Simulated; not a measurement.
# UBLYP-D4/3-21G (accuracy low) run of C7H8OSi (SMILES C1=C[C@H]2C=C[Si@H](C=C2)O1)

What is the vertical electron affinity of C7H8OSi at UBLYP-D4/3-21G (accuracy low)? 

The calculation is run with an electronic-structure code.

8 further runs of the same task are left out: 2 for a known fault of the program, 1 that didn't finish, 5 set aside as unsound or not needed.

**1. The structure to begin with**

C7H8OSi has 17 atoms, charge 0, and is taken as a singlet. SMILES: `C1=C[C@H]2C=C[Si@H](C=C2)O1`. Geometry: relaxed at GFN2-xTB.

Some bond lengths: C1–C2 1.327 Å, C2–C3 1.520 Å, C3–C4 1.510 Å, C4–C5 1.328 Å, C5–Si6 1.881 Å, Si6–C7 1.881 Å, C3–C8 1.510 Å, C7–C8 1.328 Å, C1–O9 1.347 Å, Si6–O9 1.655 Å, C1–H10 1.085 Å, C2–H11 1.079 Å, C3–H12 1.093 Å, C4–H13 1.084 Å, C5–H14 1.080 Å, Si6–H15 1.447 Å. Some angles: C1–C2–C3 126.8°, C2–C1–O9 127.9°, C2–C3–C4 108.9°, C2–C3–C8 108.9°, C4–C3–C8 113.4°, C3–C4–C5 122.1°, C4–C5–Si6 113.5°, C5–Si6–C7 99.1°, C5–Si6–O9 105.1°, C7–Si6–O9 105.1°.

**2. Energy and gradient at UBLYP-D4/3-21G (accuracy low)**

File job.yaml:

```yaml
basis:
  gaussian:
    orbitals: 3-21G.json
crystal:
  periodic: [false, false, false]
  atoms:
    - symbol: C
      position_ang: [-0.712480, -1.787710, 0.000000]
    - symbol: C
      position_ang: [-1.463190, -0.692980, 0.000000]
    - symbol: C
      position_ang: [-0.974110, 0.746540, -0.000000]
    - symbol: C
      position_ang: [-0.182880, 0.993460, 1.262520]
    - symbol: C
      position_ang: [1.043590, 0.513140, 1.431360]
    - symbol: Si
      position_ang: [1.636060, -0.553320, -0.000000]
    - symbol: C
      position_ang: [1.043590, 0.513140, -1.431360]
    - symbol: C
      position_ang: [-0.182880, 0.993460, -1.262520]
    - symbol: O
      position_ang: [0.632490, -1.869280, -0.000000]
    - symbol: H
      position_ang: [-1.174010, -2.769640, 0.000000]
    - symbol: H
      position_ang: [-2.533590, -0.830010, -0.000000]
    - symbol: H
      position_ang: [-1.852770, 1.397450, -0.000000]
    - symbol: H
      position_ang: [-0.688340, 1.569390, 2.028920]
    - symbol: H
      position_ang: [1.581610, 0.700160, 2.348370]
    - symbol: H
      position_ang: [2.933610, -1.193370, -0.000000]
    - symbol: H
      position_ang: [1.581610, 0.700160, -2.348370]
    - symbol: H
      position_ang: [-0.688340, 1.569390, -2.028920]
output:
  forces: true
magnetization:
  spin_polarized: true
  initial_magnetization: 0
accuracy: low
hamiltonian:
  xc: {name: BLYP}
  dispersion: d4
  pseudopotentials:
    relativity: none
```

The basis set 3-21G is read from a file made from the Basis Set Exchange's data (not shown).

On the command line:

```
dft run job.yaml --threads 8 --pin off --max-ram 17400MiB --events-out events.jsonl --progress --plain --runs-dir runs
```

The log of the run (excerpt; [...] marks lines left out):

```text
Warning: RAYON_NUM_THREADS=8 ignored (pool sized by the plan → 8); use --threads N
Functional definition: BLYP
  name "BLYP"
[...]
1527 factors; their error is unknown
[...]
a density is far from that of the atoms, so the factors are made again for it
1400 factors; integrals over basis functions are off by at most 4.2e-5 eV
mean field -17215.10304685 eV, -632.6433681557 hartree, gradient 1.5e-5 eV, S^2 0.000000; 0 other end points of the search recorded, 0 dependent functions left out
[...]
reference -17215.10343081 eV, -632.6433822661 hartree; 36, 36 occupied and 65, 65 virtual orbitals, 1400 factors
Total energy: -17216.45098584 eV, -632.6929040002 hartree
Atom 0 at    -0.712480    -1.787710     0.000000 Å, force    -1.124766    -1.020281     0.000000 eV/Å
Atom 1 at    -1.463190    -0.692980     0.000000 Å, force    -1.077779     0.380438    -0.000000 eV/Å
Atom 2 at    -0.974110     0.746540    -0.000000 Å, force    -0.444558     0.328566     0.000000 eV/Å
Atom 3 at    -0.182880     0.993460     1.262520 Å, force    -0.552535     0.492242     0.275192 eV/Å
Atom 4 at     1.043590     0.513140     1.431360 Å, force     1.168919    -0.382666     0.315547 eV/Å
Atom 5 at     1.636060    -0.553320    -0.000000 Å, force     0.996938     2.241431    -0.000000 eV/Å
Atom 6 at     1.043590     0.513140    -1.431360 Å, force     1.168919    -0.382666    -0.315547 eV/Å
Atom 7 at    -0.182880     0.993460    -1.262520 Å, force    -0.552535     0.492242    -0.275192 eV/Å
Atom 8 at     0.632490    -1.869280    -0.000000 Å, force     0.074978    -2.313731     0.000000 eV/Å
Atom 9 at    -1.174010    -2.769640     0.000000 Å, force    -0.211718    -0.239515    -0.000000 eV/Å
Atom 10 at    -2.533590    -0.830010    -0.000000 Å, force    -0.417017    -0.111764     0.000000 eV/Å
Atom 11 at    -1.852770     1.397450    -0.000000 Å, force    -0.185557     0.133504    -0.000000 eV/Å
Atom 12 at    -0.688340     1.569390     2.028920 Å, force    -0.165928     0.182767     0.362054 eV/Å
Atom 13 at     1.581610     0.700160     2.348370 Å, force     0.236441     0.030437     0.418359 eV/Å
Atom 14 at     2.933610    -1.193370    -0.000000 Å, force     1.015685    -0.044208    -0.000000 eV/Å
Atom 15 at     1.581610     0.700160    -2.348370 Å, force     0.236441     0.030437    -0.418359 eV/Å
Atom 16 at    -0.688340     1.569390    -2.028920 Å, force    -0.165928     0.182767    -0.362054 eV/Å
Dipole moment:    -0.135667     0.266312     0.000000 e Å
```

Run time: 1.5 s. Hardware: 8 threads of Intel Xeon 6975P-C (Granite Rapids), shared host.

**3. The doublet anion**

job.yaml, as its differences from that of step 2:

```diff
@@ -1,4 +1 @@
-basis:
-  gaussian:
-    orbitals: 3-21G.json
 crystal:
@@ -40,8 +37,9 @@
       position_ang: [-0.688340, 1.569390, -2.028920]
-output:
-  forces: true
+basis:
+  gaussian:
+    orbitals: 3-21G.json
+total_charge: -1
 magnetization:
   spin_polarized: true
-  initial_magnetization: 0
-accuracy: low
+  initial_magnetization: 1
 hamiltonian:
@@ -51 +49,4 @@
     relativity: none
+accuracy: low
+output:
+  forces: true
```

The basis set 3-21G is read from a file made from the Basis Set Exchange's data (not shown).

On the command line:

```
dft run job.yaml --threads 8 --pin off --max-ram 17400MiB --events-out events.jsonl --progress --plain --runs-dir runs
```

The log of the run (excerpt; [...] marks lines left out):

```text
Warning: RAYON_NUM_THREADS=8 ignored (pool sized by the plan → 8); use --threads N
[... 2 set-up lines as earlier in the session ...]
[...]
1527 factors; their error is unknown
[...]
a density is far from that of the atoms, so the factors are made again for it
1403 factors; integrals over basis functions are off by at most 4.2e-5 eV
mean field -17213.66913563 eV, -632.5906728904 hartree, gradient 1.7e-5 eV, S^2 0.752335; 0 other end points of the search recorded, 0 dependent functions left out
[...]
reference -17213.66947975 eV, -632.5906855365 hartree; 37, 36 occupied and 64, 65 virtual orbitals, 1403 factors
Total energy: -17215.14192223 eV, -632.6447967995 hartree
Atom 0 at    -0.712480    -1.787710     0.000000 Å, force    -0.996938    -0.755798     0.000000 eV/Å
Atom 1 at    -1.463190    -0.692980     0.000000 Å, force    -1.080904    -0.058669    -0.000000 eV/Å
[...]
Atom 7 at    -0.182880     0.993460    -1.262520 Å, force    -2.154553     1.495311     0.022540 eV/Å
Atom 8 at     0.632490    -1.869280    -0.000000 Å, force    -0.313608    -3.326659     0.000000 eV/Å
Atom 9 at    -1.174010    -2.769640     0.000000 Å, force    -0.308039    -0.413312    -0.000000 eV/Å
Atom 10 at    -2.533590    -0.830010    -0.000000 Å, force    -0.579552    -0.178236     0.000000 eV/Å
Atom 11 at    -1.852770     1.397450    -0.000000 Å, force    -0.308707     0.190264    -0.000000 eV/Å
Atom 12 at    -0.688340     1.569390     2.028920 Å, force    -0.169889     0.513424     0.356327 eV/Å
Atom 13 at     1.581610     0.700160     2.348370 Å, force     0.326400     0.052340     0.495621 eV/Å
Atom 14 at     2.933610    -1.193370    -0.000000 Å, force     1.176491    -0.310832    -0.000000 eV/Å
Atom 15 at     1.581610     0.700160    -2.348370 Å, force     0.326400     0.052340    -0.495621 eV/Å
Atom 16 at    -0.688340     1.569390    -2.028920 Å, force    -0.169889     0.513424    -0.356327 eV/Å
Dipole moment:    -0.382589    -0.120664     0.000000 e Å
```

It took 2.5 s on 8 threads of Intel Xeon 6975P-C (Granite Rapids), shared host.

**4. What came out**

Level: UBLYP-D4/3-21G (accuracy low).

| quantity | value |
| --- | --- |
| singlet C7H8OSi: total energy | -632.69290 Eh |
| singlet C7H8OSi: dipole moment | 1.44 D |
| singlet C7H8OSi: dispersion energy | -130.02 kJ/mol |
| singlet C7H8OSi: largest force on an atom | 2.453 eV/Å |
| doublet anion: total energy | -632.64480 Eh |
| doublet anion: dispersion energy | -142.07 kJ/mol |
| doublet anion: ⟨S²⟩ | 0.752 |
| doublet anion: largest force on an atom | 4.425 eV/Å |
| vertical electron affinity (to the doublet anion) | -1.309 eV |

The anion lies 1.31 eV (30 kcal/mol) above the neutral: the electron isn't bound at this level, and such a value depends on the basis. Without diffuse functions anions come out too high. The largest force (singlet C7H8OSi) is 2.45 eV/Å: the shape isn't a stationary point for this species at this level. The accuracy setting (singlet C7H8OSi) is loose, so the last digits carry no meaning. Mulliken charges (doublet anion) run from -0.60 on C5 to +1.05 on Si6. The accuracy setting (doublet anion) is loose, so the last digits carry no meaning.
